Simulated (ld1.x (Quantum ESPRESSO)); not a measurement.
# Probing ld1.x with odd inputs (Sn, TM)

Aim: generate and test a potential, then make single odd or senseless changes to its input and see how the program answers each.

Method: ld1.x (Quantum ESPRESSO) 7.5, LDA (PZ), scalar-relativistic.

8 further runs of the same task are left out: 5 that didn't finish, 3 set aside as unsound or not needed.

## Step 1: Starting point

Typed settings, in words:

| Property | Result |
| --- | --- |
| element | tin (Sn, Z = 50) |
| type | norm-conserving Troullier–Martins (Kleinman–Bylander form) |
| frozen core | [Ar] 3d10 |
| valence charge | 22 |
| reference configuration | 4s2 4p6 4d10 5s1.75 5p2.25 |
| partial waves | 4p (bound): rc 0.90 bohr; 4d (bound): rc 1.70 bohr; 4s (bound): rc 0.95 bohr |
| occupied shells without a wave | 5p, 5s |
| local potential | the s channel |
| core correction | not asked for |

## Step 2: The input that generates

File Sn.in:

```
 &input
   title='Sn', zed=50., rel=1, dft='PZ', iswitch=3,
   config='[Kr] 4d10 5s1.75 5p2.25',
   nld=3, rlderiv=1.85, eminld=-12.0, emaxld=5.0, deld=0.04
 /
 &inputp
   pseudotype=2, tm=.true., lloc=0,
   nlcc=.false.,
   file_pseudopw='Sn.UPF', file_wfcaegen='ae.wfc', file_wfcncgen='nc.wfc', file_beta='beta', file_chi='chi'
 /
3
4P  2  1   6.00   0.00  0.90  0.90  0.0
4D  3  2  10.00   0.00  1.70  1.70  0.0
4S  1  0   2.00   0.00  0.95  0.95  0.0
 &test
   configts(1)='4s2 4p6 4d10 5s1.75 5p2.25'
 /
```

Launch:

```console
$ ld1.x < Sn.in > Sn.out
```

Output in Sn.out (without the banner and most projector matrices):

```text
     Program LD1 v.7.5
     --------------------------- All-electron run ----------------------------

     Sn
     scalar relativistic calculation

     atomic number is 50.00
     dft =PZ   lsd =0 sic =0 latt =0  beta=0.20 tr2=1.0E-14
     Exchange-correlation= PZ
                           (   1   1   0   0   0   0   0)
     mesh =1243 r(mesh) = 100.78374 a.u. xmin = -7.00 dx = 0.01250
     1 Ry =  13.60569312 eV, c = 137.03599908

     n l     nl                  e(Ry)          e(Ha)          e(eV)
     1 0     1S 1( 2.00)     -2130.0320     -1065.0160    -28980.5616
     2 0     2S 1( 2.00)      -321.6503      -160.8252     -4376.2759
     2 1     2P 1( 6.00)      -288.9254      -144.4627     -3931.0299
     3 0     3S 1( 2.00)       -62.0543       -31.0271      -844.2912
     3 1     3P 1( 6.00)       -51.3594       -25.6797      -698.7808
     4 0     4S 1( 2.00)        -9.8521        -4.9261      -134.0449
     4 1     4P 1( 6.00)        -6.6111        -3.3055       -89.9480
     3 2     3D 1(10.00)       -34.8449       -17.4224      -474.0887
     4 2     4D 1(10.00)        -1.9311        -0.9656       -26.2742
     5 0     5S 1( 1.75)        -0.8116        -0.4058       -11.0422
     5 1     5P 1( 2.25)        -0.2964        -0.1482        -4.0326

     final scf error:  6.0E-15 reached in  41 iterations

     Etot =  -12343.603657 Ry,   -6171.801828 Ha, -167943.283386 eV

     Ekin =   12884.482019 Ry,    6442.241010 Ha,  175302.308403 eV
     Encl =  -29858.524419 Ry,  -14929.262210 Ha, -406245.920356 eV
     Eh   =    4949.164613 Ry,    2474.582306 Ha,   67336.814939 eV
     Exc  =    -318.725870 Ry,    -159.362935 Ha,   -4336.486371 eV

     normalization and overlap integrals

     s(1S/1S) =  1.000000  <r> =   0.0291  <r2> =    0.0011  r(max) =   0.0188
     s(2S/2S) =  1.000000  <r> =   0.1256  <r2> =    0.0186  r(max) =   0.1068
     s(2P/2P) =  1.000000  <r> =   0.1096  <r2> =    0.0147  r(max) =   0.0853
     s(3S/3S) =  1.000000  <r> =   0.3399  <r2> =    0.1321  r(max) =   0.3090
     s(3P/3P) =  1.000000  <r> =   0.3381  <r2> =    0.1327  r(max) =   0.3013
     s(4S/4S) =  1.000000  <r> =   0.8183  <r2> =    0.7583  r(max) =   0.7412
     s(4P/4P) =  1.000000  <r> =   0.8857  <r2> =    0.8975  r(max) =   0.7890
     s(3D/3D) =  1.000000  <r> =   0.3148  <r2> =    0.1177  r(max) =   0.2498
     s(4D/4D) =  1.000000  <r> =   1.1001  <r2> =    1.4417  r(max) =   0.8829
     s(5S/5S) =  1.000000  <r> =   2.3740  <r2> =    6.4418  r(max) =   1.9897
     s(5P/5P) =  1.000000  <r> =   3.1912  <r2> =   11.9147  r(max) =   2.5231

     ------------------------ End of All-electron run ------------------------

     --------------------- Generating NC pseudopotential ---------------------

      Generating local pot.: lloc=0, matching radius rcloc =   0.9500

      Wfc   4P  rcut= 0.894  Using Troullier-Martins method

      Wfc   4D  rcut= 1.713  Using Troullier-Martins method

     ------------------- End of pseudopotential generation -------------------

     [... the all-electron block is printed once more ...]


     Computing logarithmic derivative in   1.85753
     Computing logarithmic derivative in   1.85753
     Computing the partial wave expansion
       no projector for channel:   0
     R is outside the sphere for l=    1 j= 0.00
     R is outside the sphere for l=    2 j= 0.00

     ---------------------- Testing the pseudopotential ----------------------

     Sn
     scalar relativistic calculation

     atomic number is 50.00   valence charge is 22.00
     dft =PZ   lsd =0 sic =0 latt =0  beta=0.20 tr2=1.0E-14
     mesh =1243 r(mesh) = 100.78374 xmin = -7.00 dx = 0.01250

     n l     nl             e AE (Ry)        e PS (Ry)    De AE-PS (Ry)
     1 0     4S   1( 2.00)       -9.85212       -9.85229        0.00017
     2 1     4P   1( 6.00)       -6.61106       -6.61124        0.00018
     3 2     4D   1(10.00)       -1.93112       -1.93113        0.00001
     2 0     5S   1( 1.75)       -0.81159       -0.83352        0.02194  !
     3 1     5P   1( 2.25)       -0.29639       -0.30273        0.00634  !

     eps = 4.0E-15  iter = 17

     Etot =  -12343.603657 Ry,   -6171.801828 Ha, -167943.283386 eV
     Etotps =  -425.758688 Ry,    -212.879344 Ha,   -5792.742059 eV

     Ekin =     153.723686 Ry,      76.861843 Ha,    2091.517299 eV
     Encl =    -886.187088 Ry,    -443.093544 Ha,  -12057.189567 eV
     Ehrt =     355.895140 Ry,     177.947570 Ha,    4842.200065 eV
     Ecxc =     -34.782088 Ry,     -17.391044 Ha,    -473.234422 eV
     Epseu=     -14.408339 Ry,      -7.204169 Ha,    -196.035436 eV

     ---------------------- End of pseudopotential test ----------------------
```

It took 4.4 s on 1 thread, shared host. (Generation and the later configuration tests together.)

Partial waves on a coarse radial grid (AE all-electron, PS pseudo):

```
r (bohr)    4p AE   4p PS    4s AE   4s PS
   0.085   0.3798  0.0222   0.4840  0.0804
   0.170  -0.3719  0.0895  -0.2727  0.1730
   0.255  -0.6758  0.2034  -0.7352  0.2911
   0.340  -0.3927  0.3648  -0.4373  0.4478
   0.425   0.1179  0.5681   0.1614  0.6494
   0.510   0.6001  0.7935   0.7129  0.8824
   0.595   0.9474  1.0035   1.0828  1.1035
   0.680   1.1453  1.1541   1.2632  1.2524
   0.765   1.2181  1.2185   1.2956  1.2910
   0.850   1.2019  1.2019   1.2312  1.2309
   0.935   1.1294  1.1294   1.1129  1.1129
   1.020   1.0262  1.0262   0.9718  0.9718
   1.105   0.9103  0.9103   0.8277  0.8277
   1.190   0.7932  0.7932   0.6920  0.6920
   1.275   0.6818  0.6818   0.5704  0.5704
   1.360   0.5800  0.5800   0.4649  0.4649
   1.445   0.4893  0.4893   0.3757  0.3757
   1.530   0.4099  0.4099   0.3013  0.3013
   1.615   0.3417  0.3417   0.2404  0.2404
   1.700   0.2836  0.2836   0.1909  0.1909
   1.785   0.2344  0.2344   0.1509  0.1509
   1.870   0.1932  0.1932   0.1189  0.1189
   1.955   0.1588  0.1588   0.0935  0.0935
   2.040   0.1302  0.1302   0.0732  0.0732
   2.125   0.1066  0.1066   0.0573  0.0573
   2.210   0.0871  0.0871   0.0448  0.0448
```

(Continued in part 2 of 3.)
